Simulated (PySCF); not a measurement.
**C7H8 (6-methylfulvene) at 6 levels**

Aim: a comparison of 6 runs (HF/STO-3G, HF/3-21G, B2PLYP/6-31G*, B3LYP/6-31G*, wB97M-V/6-31G*, SCS-MP2/6-31G*) of C7H8 (6-methylfulvene). The job is set up through a Python script.

Program for the calculation: PySCF 2.14.0.

1 further run of the same task is left out (set aside as unsound or not needed).

### 1 Starting point

C7H8: 15 atoms, total charge 0, spin state singlet. As SMILES, `CC=C1C=CC=C1`. The C1–C2 distance was set to 2.683 Å, away from the relaxed value. At this shape a bond of the SMILES string is far longer than usual.

Bond lengths: C2–C3 1.342 Å, C3–C4 1.459 Å, C4–C5 1.345 Å, C5–C6 1.453 Å, C3–C7 1.460 Å, C6–C7 1.345 Å, C1–H8 1.090 Å, C1–H9 1.090 Å, C1–H10 1.086 Å, C2–H11 1.083 Å, C4–H12 1.073 Å, C5–H13 1.076 Å, C6–H14 1.075 Å, C7–H15 1.074 Å. Some angles: C2–C3–C4 128.2°, C2–C3–C7 126.1°, C4–C3–C7 105.7°, C3–C4–C5 108.1°, C4–C5–C6 109.1°, C5–C6–C7 108.9°, C3–C7–C6 108.2°, C3–C2–H11 118.5°, C3–C4–H12 124.4°, C5–C4–H12 127.5°.

### 2 The energy at HF/STO-3G (run 1)

Contents of input.py:

```python
from pyscf import gto, scf

mol = gto.Mole()
mol.atom = [
    ('C', (0.940116, -1.937529, 2.726646)),
    ('C', (-0.027130, -1.389340, 0.285060)),
    ('C', (-0.119920, -0.159440, -0.242580)),
    ('C', (0.266380, 1.112240, 0.360130)),
    ('C', (0.001290, 2.091670, -0.523040)),
    ('C', (-0.564180, 1.505220, -1.726240)),
    ('C', (-0.638840, 0.172160, -1.566540)),
    ('H', (0.356596, -1.424279, 3.490666)),
    ('H', (1.968566, -1.588179, 2.815116)),
    ('H', (0.916126, -3.004729, 2.928726)),
    ('H', (-0.363430, -2.231570, -0.306380)),
    ('H', (0.687340, 1.214980, 1.342280)),
    ('H', (0.168420, 3.145910, -0.390740)),
    ('H', (-0.863850, 2.074230, -2.588130)),
    ('H', (-1.007940, -0.555890, -2.264390)),
]
mol.verbose = 3
mol.charge = 0
mol.spin = 0
mol.basis = 'sto-3g'
mol.max_memory = 1860
mol.build()

hf = scf.RHF(mol)
hf.conv_tol = 1e-10
hf.kernel()
if not hf.converged:
    hf = hf.newton().run(hf.mo_coeff, hf.mo_occ)

etot = hf.e_tot
print('E(%s) = %.9f' % ('HF', etot))
```

On the command line:

```
$ OMP_NUM_THREADS=1 python input.py
```

The log of the run:

```text
converged SCF energy = -266.12566125274
E(HF) = -266.125661253
```

Wall time 1.8 s (1 thread of Intel Xeon at 2.70GHz, shared host); peak memory 0.1 GiB.

### 3 The energy at HF/3-21G (run 2)

Contents of run.py:

```python
from pyscf import gto

molecule = gto.M(
    atom=[
    ('C', (0.940116, -1.937529, 2.726646)),
    ('C', (-0.027130, -1.389340, 0.285060)),
    ('C', (-0.119920, -0.159440, -0.242580)),
    ('C', (0.266380, 1.112240, 0.360130)),
    ('C', (0.001290, 2.091670, -0.523040)),
    ('C', (-0.564180, 1.505220, -1.726240)),
    ('C', (-0.638840, 0.172160, -1.566540)),
    ('H', (0.356596, -1.424279, 3.490666)),
    ('H', (1.968566, -1.588179, 2.815116)),
    ('H', (0.916126, -3.004729, 2.928726)),
    ('H', (-0.363430, -2.231570, -0.306380)),
    ('H', (0.687340, 1.214980, 1.342280)),
    ('H', (0.168420, 3.145910, -0.390740)),
    ('H', (-0.863850, 2.074230, -2.588130)),
    ('H', (-1.007940, -0.555890, -2.264390)),
],
    max_memory=1860,
    spin=0,
    verbose=3,
    basis='3-21g',
)

myscf = molecule.RHF()
myscf.conv_tol = 1e-10
myscf.kernel()
if not myscf.converged:
    myscf = myscf.newton().run(myscf.mo_coeff, myscf.mo_occ)

e_tot = myscf.e_tot
print('E(%s) = %.9f' % ('HF', e_tot))
```

On the command line:

```
$ OMP_NUM_THREADS=1 python run.py
```

The log of the run:

```text
converged SCF energy = -267.984175877942
E(HF) = -267.984175878
```

Run time: 2.4 s. Hardware: 1 thread of Intel Xeon at 2.70GHz, shared host; peak memory 0.16 GiB.

Runs 3 to 5 aren't shown in full; the table further down has their settings and results.

### 4 A single-point energy at SCS-MP2/6-31G(d) (spherical functions) (run 6)

Contents of calc.py:

```python
from pyscf import gto, scf, mp

system = gto.M(
    atom='''
C    0.940116  -1.937529   2.726646
C   -0.027130  -1.389340   0.285060
C   -0.119920  -0.159440  -0.242580
C    0.266380   1.112240   0.360130
C    0.001290   2.091670  -0.523040
C   -0.564180   1.505220  -1.726240
C   -0.638840   0.172160  -1.566540
H    0.356596  -1.424279   3.490666
H    1.968566  -1.588179   2.815116
H    0.916126  -3.004729   2.928726
H   -0.363430  -2.231570  -0.306380
H    0.687340   1.214980   1.342280
H    0.168420   3.145910  -0.390740
H   -0.863850   2.074230  -2.588130
H   -1.007940  -0.555890  -2.264390
''',
    charge=0,
    max_memory=1860,
    verbose=3,
    spin=0,
    basis='6-31g*',
)

mf = scf.RHF(system)
mf.conv_tol = 1e-10
mf.kernel()
if not mf.converged:
    mf = mf.newton().run(mf.mo_coeff, mf.mo_occ)

pt = mp.MP2(mf, frozen=7).run()
energy = mf.e_tot + 1.2 * pt.e_corr_os + pt.e_corr_ss / 3
print('Final energy', energy)
```

On the command line:

```
$ OMP_NUM_THREADS=1 python calc.py
```

The log of the run:

```text
converged SCF energy = -269.487341265325
E(RMP2) = -270.390189878558  E_corr = -0.902848613233082
E(SCS-RMP2) = -270.37610121431  E_corr = -0.888759948984315
Final energy -270.37610121430953
```

Wall time 6.6 s (1 thread of Intel Xeon at 2.70GHz, shared host); peak memory 0.38 GiB.

### 5 Overview of the runs

| run | level | frozen core orbitals | integration grid | energy (Eh) | dipole moment (D) of the reference | HOMO energy (eV) | LUMO energy (eV) | wall time |
| --- | --- | --- | --- | --- | --- | --- | --- | --- |
| 1 | HF/STO-3G | – | – | -266.125661 | 1.97 | -6.47 | 3.04 | 1.8 s |
| 2 | HF/3-21G | – | – | -267.984176 | 2.05 | -8.17 | 1.37 | 2.4 s |
| 3 | B2PLYP/6-31G* (spherical functions) | 7 | 5 | -271.015063 | 1.35 | -6.71 | -1.04 | 59 s |
| 4 | B3LYP/6-31G* (spherical functions) | – | 5 | -271.343184 | 1.10 | -5.72 | -2.61 | 56 s |
| 5 | wB97M-V/6-31G* (spherical functions) | – | 5 | -271.196507 | 1.25 | -8.17 | -0.37 | 5.6 min |
| 6 | SCS-MP2/6-31G* (spherical functions) | 7 | – | -270.376101 | 1.73 | -8.06 | 1.36 | 6.6 s |

### 6 What came out

| quantity | value |
| --- | --- |
| run 6: total energy | -270.37610 Eh |
| run 6: dipole moment (Hartree–Fock density) | 1.73 D |
| run 6: HOMO energy (Hartree–Fock orbitals) | -8.06 eV |
| run 6: LUMO energy (Hartree–Fock orbitals) | 1.36 eV |
| run 6: HOMO–LUMO gap (Hartree–Fock orbitals) | 9.42 eV |
| run 6: correlation energy (7 core orbitals frozen) | -888.8 mEh |

What this shows: Over runs 1, 2, 3, 4, 5 the dipole moment (its size) runs from 1.10 D (B3LYP/6-31G*) to 2.05 D (HF/3-21G). The two ends differ in method and basis. Over runs 1, 2, 3, 4, 5 the HOMO–LUMO gap runs from 3.11 eV (B3LYP/6-31G*) to 9.54 eV (HF/3-21G). Totals of different functionals can't be ranked against each other. In run 1 the basis is minimal, so the values are rough. In runs 1, 2, 3, 4, 5, 6 a closed-shell determinant meets a far-stretched bond, which it describes badly. All runs together took 7.7 min, the longest 5.6 min.
